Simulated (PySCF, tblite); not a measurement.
# C5H8BrClGe: geometry, infrared bands and NMR shifts

Wanted: the infrared bands and NMR shifts of C5H8BrClGe (`C=[C]1CC[C@@H](Br)[Ge@H]1[Cl]`), by calculation.

Programs: tblite 0.8.0 and PySCF 2.14.0, with density-fitted response routines of our own. Each step states its level of theory. These are calculated values for one molecule in the gas phase, unless marked as measured. Atoms count from 0, in the outputs and in this text.

### Step 1. Starting geometry

16 atoms, charge 0, multiplicity 1; geometry from: force field or distance geometry start.

Bonds of the start (Å): C0–C1 1.35, C1–C2 1.49, C2–C3 1.56, C3–C4 1.52, C4–Br5 1.94, C4–Ge6 1.93, Ge6–Cl7 2.17, Ge6–C1 1.89, C0–H8 1.08, C0–H9 1.08, C2–H10 1.11, C2–H11 1.11, C3–H12 1.13, C3–H13 1.11, C4–H14 1.12, Ge6–H15 1.54.

### Step 2. Optimising the geometry with GFN2-xTB

The job: settings as JSON, then the geometry in Å.

```
{"job": {"kind": "relax", "xc": "GFN2-xTB", "basis": "xTB"}, "charge": 0, "multiplicity": 1}
C      2.131100    -1.038800     0.398700
C      0.931200    -0.478200     0.130300
C     -0.317900    -1.272400    -0.024500
C     -1.521500    -0.286500     0.013000
C     -1.146000     1.051600    -0.603600
Br    -2.302600     2.482800     0.006600
Ge     0.695400     1.381800    -0.120600
Cl     0.897000     2.430200     1.773600
H      3.014100    -0.420500     0.494800
H      2.211600    -2.111800     0.524400
H     -0.430500    -2.025000     0.780900
H     -0.306300    -1.793300    -1.007200
H     -1.801300    -0.130000     1.097100
H     -2.394900    -0.733800    -0.501300
H     -1.211800     0.987700    -1.715400
H      1.545000     1.965300    -1.258200
```

Started as:

```sh
OMP_NUM_THREADS=1 python probes_run.py task.json out
```

One launch serves the whole session: the jobs run in the order shown.

The program printed:

```text
step      E/eV     max force
  0    -689.53767    2.943
  1    -689.66397    2.266
  2    -689.71933    0.463
  3    -689.73810    0.445
  4    -689.76830    0.471
  5    -689.78660    0.504
  6    -689.80975    0.335
  7    -689.82237    0.237
  8    -689.83169    0.207
  9    -689.83739    0.183
 10    -689.84124    0.141
 11    -689.84393    0.120
 12    -689.84643    0.126
 13    -689.84956    0.162
 14    -689.85372    0.213
 15    -689.85824    0.174
 16    -689.86204    0.154
 17    -689.86486    0.128
 18    -689.86748    0.161
 19    -689.87052    0.171
 20    -689.87373    0.157
 21    -689.87652    0.127
 22    -689.87871    0.117
 23    -689.88068    0.129
 24    -689.88288    0.118
 25    -689.88532    0.139
 26    -689.88770    0.125
 27    -689.88975    0.127
 28    -689.89138    0.102
 29    -689.89266    0.086
 30    -689.89378    0.075
 31    -689.89478    0.107
 32    -689.89567    0.102
 33    -689.89652    0.067
 34    -689.89736    0.072
 35    -689.89821    0.084
 36    -689.89900    0.100
 37    -689.89959    0.071
 38    -689.90000    0.045
 39    -689.90033    0.048
 40    -689.90064    0.060
 41    -689.90094    0.050
 42    -689.90119    0.053
 43    -689.90143    0.050
 44    -689.90168    0.051
 45    -689.90193    0.051
 46    -689.90212    0.039
 47    -689.90226    0.024
 48    -689.90237    0.040
 49    -689.90251    0.052
 50    -689.90268    0.044
 51    -689.90283    0.032
 52    -689.90294    0.034
 53    -689.90304    0.028
 54    -689.90315    0.039
 55    -689.90330    0.043
 56    -689.90349    0.040
 57    -689.90373    0.042
 58    -689.90397    0.040
 59    -689.90418    0.035
 60    -689.90435    0.036
 61    -689.90454    0.042
 62    -689.90480    0.054
 63    -689.90515    0.059
 64    -689.90547    0.044
 65    -689.90569    0.036
 66    -689.90586    0.034
 67    -689.90610    0.042
 68    -689.90644    0.048
 69    -689.90680    0.041
 70    -689.90708    0.034
 71    -689.90726    0.030
 72    -689.90741    0.029
 73    -689.90755    0.027
 74    -689.90767    0.022
 75    -689.90776    0.021
 76    -689.90785    0.021
 77    -689.90797    0.031
 78    -689.90813    0.034
 79    -689.90830    0.037
 80    -689.90840    0.020
 81    -689.90846    0.019
 82    -689.90850    0.018
 83    -689.90856    0.021
 84    -689.90862    0.024
 85    -689.90868    0.022
 86    -689.90873    0.023
 87    -689.90878    0.025
 88    -689.90882    0.022
 89    -689.90887    0.016
 90    -689.90891    0.014
 91    -689.90893    0.013
 92    -689.90894    0.011
 93    -689.90895    0.009
```

Step by step: (not every step is listed)

```csv
step,energy from step 0 (eV),largest force (eV/Å)
0,0.0000,2.9428
1,-0.1263,2.2655
2,-0.1817,0.4634
3,-0.2004,0.4446
4,-0.2306,0.4708
5,-0.2489,0.5041
6,-0.2721,0.3351
7,-0.2847,0.2370
8,-0.2940,0.2072
16,-0.3244,0.1538
24,-0.3452,0.1182
32,-0.3580,0.1020
40,-0.3630,0.0602
48,-0.3647,0.0401
56,-0.3658,0.0405
64,-0.3678,0.0440
72,-0.3697,0.0286
80,-0.3707,0.0203
88,-0.3711,0.0225
89,-0.3712,0.0164
90,-0.3712,0.0142
91,-0.3713,0.0129
92,-0.3713,0.0108
93,-0.3713,0.0091
```

Distances of close pairs at the start and the end, largest changes first:

```
   bond  before (Å)  after (Å)  change (Å)
 C1–Ge6       1.892      1.983      +0.091
 C4–Ge6       1.932      2.021      +0.089
Ge6–Cl7       2.174      2.101      -0.073
 C3–H12       1.131      1.095      -0.036
  C0–C1       1.351      1.322      -0.030
 C4–H14       1.116      1.090      -0.025
  C2–C3       1.556      1.533      -0.023
 C2–H11       1.112      1.095      -0.017
```

The end geometry stands in the next job.

### Step 3. Harmonic vibrations with GFN2-xTB

The job: settings as JSON, then the geometry in Å.

```
{"job": {"kind": "ir", "xc": "GFN2-xTB", "basis": "xTB"}, "charge": 0, "multiplicity": 1}
C      2.080261    -1.128797     0.601263
C      1.003427    -0.527810     0.125684
C     -0.285576    -1.226409    -0.214474
C     -1.462116    -0.295258     0.098876
C     -1.215379     1.035996    -0.594432
Br    -2.463332     2.408611     0.023286
Ge     0.729664     1.409852    -0.193912
Cl     1.012976     2.579634     1.528034
H      2.977673    -0.577847     0.830464
H      2.111779    -2.193960     0.779486
H     -0.382034    -2.164112     0.334742
H     -0.288535    -1.458265    -1.284771
H     -1.508683    -0.137212     1.180943
H     -2.407948    -0.740766    -0.218409
H     -1.394646     0.951278    -1.666669
H      1.484870     2.074011    -1.341520
```

The program printed:

```text
mode    cm-1     km/mol
  1      41.0      0.25
  2      70.3      0.43
  3      91.9      1.06
  4     145.9      2.72
  5     180.1      1.55
  6     210.5      2.00
  7     296.4      4.34
  8     319.8      7.91
  9     365.5     12.49
 10     380.3     38.73
 11     438.6     39.06
 12     498.1      7.60
 13     522.3     34.87
 14     573.4     82.06
 15     635.6    152.34
 16     676.2     45.55
 17     712.4     24.11
 18     852.0      3.04
 19     908.0     25.71
 20     911.2      4.91
 21     971.1     11.39
 22    1019.2      1.18
 23    1068.4      4.57
 24    1100.3      8.62
 25    1133.5      7.47
 26    1151.8      3.68
 27    1203.6      4.72
 28    1246.1      4.14
 29    1298.8      0.42
 30    1322.3      5.17
 31    1406.9      1.05
 32    1461.1      5.17
 33    1487.6      2.98
 34    1691.7      2.92
 35    1804.1    332.96
 36    2930.8     12.83
 37    2947.3      2.53
 38    2954.0     57.43
 39    2971.3     32.98
 40    2985.8     31.37
 41    3062.3     34.41
 42    3101.9     24.50
```

Which atoms move in the most intense modes:

```
cm⁻¹  km/mol                                 atoms
 380    38.7           Cl7 36 %, Ge6 22 %, C1 19 %
 439    39.1  C4 23 %, H15 14 %, Ge6 12 %, C2 12 %
 522    34.9   H15 30 %, C4 15 %, C1 14 %, C0 10 %
 573    82.1                     H15 50 %, C1 15 %
 636   152.3                              H15 85 %
 676    45.5             H8 31 %, H9 26 %, C4 23 %
1804   333.0                              H15 98 %
2954    57.4                    H12 58 %, H14 28 %
```

### Step 4. NMR shieldings: PBE0/pcSseg-1

Settings changed since step 3:

```diff
@@ -1,2 +1,2 @@
-{"job": {"kind": "ir", "xc": "GFN2-xTB", "basis": "xTB"}, "charge": 0, "multiplicity": 1}
+{"job": {"kind": "nmr", "xc": "PBE0", "basis": "pcSseg-1"}, "charge": 0, "multiplicity": 1}
 C      2.080261    -1.128797     0.601263
```

Level: GIAO PBE0/pcSseg-1 NMR shielding, non-relativistic, gas phase.

The program printed:

```text
coarse grid: 66744 points
cycle   1  E = -5305.1442351517  dE = -9.440e-01  |g| = 1.161e+00  |ddm| = 3.989e+00
cycle   2  E = -5305.1017978632  dE =  4.244e-02  |g| = 1.090e+00  |ddm| = 1.282e+00
cycle   3  E = -5305.2369754454  dE = -1.352e-01  |g| = 1.950e-01  |ddm| = 9.068e-01
cycle   4  E = -5305.2423797273  dE = -5.404e-03  |g| = 5.142e-02  |ddm| = 1.955e-01
cycle   5  E = -5305.2427800997  dE = -4.004e-04  |g| = 2.285e-02  |ddm| = 6.382e-02
cycle   6  E = -5305.2429169960  dE = -1.369e-04  |g| = 2.958e-03  |ddm| = 2.334e-02
cycle   7  E = -5305.2429186105  dE = -1.615e-06  |g| = 1.055e-03  |ddm| = 3.425e-03
final grid: 136880 points
cycle   8  E = -5305.2428879690  dE =  2.730e-07  |g| = 1.628e-03  |ddm| = 3.354e-03
cycle   9  E = -5305.2428870062  dE =  9.627e-07  |g| = 2.578e-03  |ddm| = 3.736e-03
cycle  10  E = -5305.2428886050  dE = -1.599e-06  |g| = 1.712e-04  |ddm| = 2.234e-03
cycle  11  E = -5305.2428886119  dE = -6.838e-09  |g| = 2.350e-05  |ddm| = 1.971e-04
cycle  12  E = -5305.2428886120  dE = -1.000e-10  |g| = 1.136e-05  |ddm| = 3.031e-05
converged SCF energy = -5305.2428886120

GIAO shielding tensors (ppm)
atom      isotropic    diamagn.    paramagn.     s11        s22        s33       span
  0 C       52.619     250.637    -198.018    -63.214     65.506    155.566    218.780
  1 C       26.098     264.372    -238.274    -76.684     15.156    139.821    216.505
  2 C      145.185     246.067    -100.881    124.393    149.388    161.775     37.381
  3 C      145.014     247.456    -102.443    119.351    147.466    168.224     48.873
  4 C      134.141     247.492    -113.351    103.410    135.509    163.502     60.092
  5 Br    2272.686    3120.616    -847.930   1747.990   2071.181   2998.886   1250.895
  6 Ge    1322.359    2752.666   -1430.307   1192.266   1342.467   1432.344    240.078
  7 Cl     990.886    1147.886    -157.000    936.286   1010.643   1025.729     89.443
  8 H       25.726      29.579      -3.853     21.810     23.240     32.128     10.318
  9 H       25.277      29.904      -4.627     21.835     24.019     29.976      8.141
 10 H       29.110      30.821      -1.711     24.376     27.450     35.504     11.128
 11 H       29.511      30.219      -0.708     25.085     27.668     35.780     10.696
 12 H       29.744      30.146      -0.402     25.631     29.747     33.853      8.221
 13 H       29.177      29.449      -0.271     23.273     28.573     35.685     12.412
 14 H       28.120      29.706      -1.586     22.157     28.331     33.873     11.715
 15 H       25.714      26.949      -1.235     18.612     20.501     38.028     19.415
```

Run time: 2 min. Hardware: 1 thread of Arm Neoverse N1, shared host; peak memory 1 GiB.

The references, computed at this level on geometries of the same kind, shield at (ppm): 1H TMS 31.72, 13C TMS 186.9, 73Ge GeMe4 1331, 35Cl HCl 950, 79Br HBr 2622. Their shielding less the atom's gives the shift. The references are single molecules in the gas phase.

```csv
atoms,environment,σ (ppm),δ (ppm)
C1,fully substituted alkene carbon,26.1,160.8
C0,terminal =CH2 carbon,52.6,134.3
C4,sp3 CH bonded to Br and Ge,134.1,52.8
C3,sp3 CH2 in a ring,145.0,41.9
C2,allylic sp3 CH2,145.2,41.7
H9,hydrogen on a terminal =CH2 carbon,25.28,6.44
H15,"hydrogen on a germanium bonded to 2 C, Cl, in a 5-membered ring",25.71,6.00
H8,hydrogen on a terminal =CH2 carbon,25.73,5.99
H14,hydrogen on an sp3 CH bonded to Br and Ge,28.12,3.60
H10,hydrogen on an allylic sp3 CH2,29.11,2.61
H13,hydrogen on an sp3 CH2 in a ring,29.18,2.54
H11,hydrogen on an allylic sp3 CH2,29.51,2.21
H12,hydrogen on an sp3 CH2 in a ring,29.74,1.97
Br5,bromine bonded to C,2273,349
Ge6,"germanium bonded to 2 C, Cl, H, in a 5-membered ring",1322,9
Cl7,chlorine bonded to Ge,991,-41
```

The run also stored atomic charges by several schemes (e):

| atoms | Mulliken | IAO | Hirshfeld | ESP fit |
| --- | --- | --- | --- | --- |
| C0 | -0.06 | -0.29 | -0.10 | -0.56 |
| C1 | -0.65 | -0.22 | -0.08 | 0.07 |
| C2 | -0.10 | -0.26 | -0.07 | -0.03 |
| C3 | -0.13 | -0.25 | -0.08 | -0.04 |
| C4 | -0.52 | -0.38 | -0.09 | -0.48 |
| Br5 | -0.11 | -0.06 | -0.06 | -0.07 |
| Ge6 | 0.91 | 0.78 | 0.37 | 0.31 |
| Cl7 | -0.31 | -0.29 | -0.15 | -0.16 |

Mayer bond orders: C0–C1 2.02, C1–C2 0.99, C2–C3 1.02, C3–C4 0.94, C4–Br5 1.01, C4–Ge6 0.80, Ge6–Cl7 0.98, Ge6–C1 0.81.

Ring of atoms C1, C2, C3, C4, Ge6: NICS(0) -3.2, NICS(1) -3.3, NICS(1)zz 0.3 ppm (means of both faces).

Orbitals, density, ELF and potential are computed afterwards from the orbital file.

Frontier orbitals at PBE0/pcSseg-1, with the share of their density that lies nearest to each atom:

```csv
orbital,energy (eV),lies on
HOMO,-7.43,Br5 58 %; C4 13 %; Ge6 9 %
LUMO,-0.95,"C0, C1 about 20 % each; Ge6 14 %; Cl7 8 %"
```

ELF in a plane through or near 7 of the atoms.

Values, 10 rows by 14 columns:
```
0.00 0.00 0.00 0.00 0.00 0.00 0.00 0.00 0.00 0.00 0.00 0.00 0.00 0.00
0.00 0.00 0.00 0.00 0.00 0.00 0.07 0.17 0.08 0.00 0.00 0.00 0.00 0.00
0.00 0.00 0.00 0.00 0.00 0.04 0.23 0.38 0.24 0.01 0.02 0.08 0.00 0.00
0.00 0.00 0.07 0.95 0.38 0.03 0.22 0.28 0.25 0.04 0.69 0.81 0.43 0.00
0.00 0.00 0.26 0.99 0.85 0.44 0.87 0.17 0.85 0.65 0.33 0.41 0.76 0.12
0.00 0.00 0.35 0.97 0.48 0.65 0.80 0.22 0.87 0.66 0.44 0.83 0.67 0.04
0.00 0.00 0.36 0.99 0.24 0.42 0.76 0.81 0.62 0.93 0.02 0.04 0.01 0.00
0.00 0.00 0.00 0.00 0.01 0.95 0.97 0.06 0.72 0.99 0.21 0.00 0.00 0.00
0.00 0.00 0.00 0.00 0.00 0.01 0.02 0.00 0.00 0.00 0.00 0.00 0.00 0.00
0.00 0.00 0.00 0.00 0.00 0.00 0.00 0.00 0.00 0.00 0.00 0.00 0.00 0.00
```
The map spans 11.8 Å across and 10.8 Å up, centred on the molecule. Atoms in the plane (x, y in Å): C0 (-2.4, 0.2), C1 (-1.1, 0.1), C3 (1.0, -1.0), H8 (-2.9, 1.1), H9 (-3.1, -0.7), H10 (-0.9, -2.0), H13 (1.6, -1.9).

log10 of the density (e/Å³) in the same plane.

Ten even steps from '0' (-4.0) to '9' (1.3):
```
0000000000000000000000000000
0000000000011222110000000000
0000000000123343321000000000
0000000001234555432100000000
0000001112345565543233221000
0000122223345666544344433200
0001234444456787654556554320
0002356765566898665677765431
0012457777677777777778875431
0012456898887666777777765431
0012457777777767777666655421
0012457766677777876555443211
0002345554677777776543322100
0000223334677766676542100000
0000011124556544555431000000
0000000012344433343321000000
0000000001222211121100000000
0000000000000000000000000000
0000000000000000000000000000
0000000000000000000000000000
```
The map spans 11.8 Å across and 10.8 Å up, centred on the molecule. Atoms in the plane (x, y in Å): C0 (-2.4, 0.2), C1 (-1.1, 0.1), C3 (1.0, -1.0), H8 (-2.9, 1.1), H9 (-3.1, -0.7), H10 (-0.9, -2.0), H13 (1.6, -1.9).

On the surface of density 0.002 e/bohr³ the electrostatic potential runs from -0.93 V near Br5 to 1.30 V near H15.

### Step 5. What came out

```
                                 quantity                                               value
strongest single infrared mode (GFN2-xTB)                               1804 cm⁻¹, 333 km/mol
             zero-point energy (GFN2-xTB)                                       70.3 kcal/mol
   13C shifts against TMS (PBE0/pcSseg-1)                  160.8, 134.3, 52.8, 41.9, 41.7 ppm
    1H shifts against TMS (PBE0/pcSseg-1)  6.44, 6.00, 5.99, 3.60, 2.61, 2.54, 2.21, 1.97 ppm
  79Br shifts against HBr (PBE0/pcSseg-1)                                             349 ppm
73Ge shifts against GeMe4 (PBE0/pcSseg-1)                                               9 ppm
  35Cl shifts against HCl (PBE0/pcSseg-1)                                             -41 ppm
    surface potential, least and greatest                                  -0.93 V and 1.30 V
```

In words: The optimisation took 93 steps and gained 0.371 eV; among the close pairs (by a distance rule), C1–Ge6 changed most, from 1.892 to 1.983 Å. No mode is imaginary among the 42: a minimum at this level. The strongest single mode, at 1804 cm⁻¹, moves mainly H15. Unscaled tight-binding wavenumbers are off by several per cent, some by more. Its intensities can rank the bands wrongly. C4 stands next to heavy halogen, whose spin-orbit shielding this run leaves out, so the computed shift lies too far downfield, most of all for carbon beside Br or I. C1 (fully substituted alkene carbon) lies farthest downfield among carbon, at 160.8 ppm; an sp2 carbon of a C=C bond. At PBE0/pcSseg-1: The largest span, 1251 ppm, is at Br5, where the paramagnetic term is -848 ppm. By nearest atom (PBE0/pcSseg-1), the HOMO sits on Br5 58 %; C4 13 % and the LUMO on C0, C1 about 20 % each; Ge6 14 %. Spin-orbit coupling is left out, which matters for shieldings and couplings at and beside the heavy atoms.
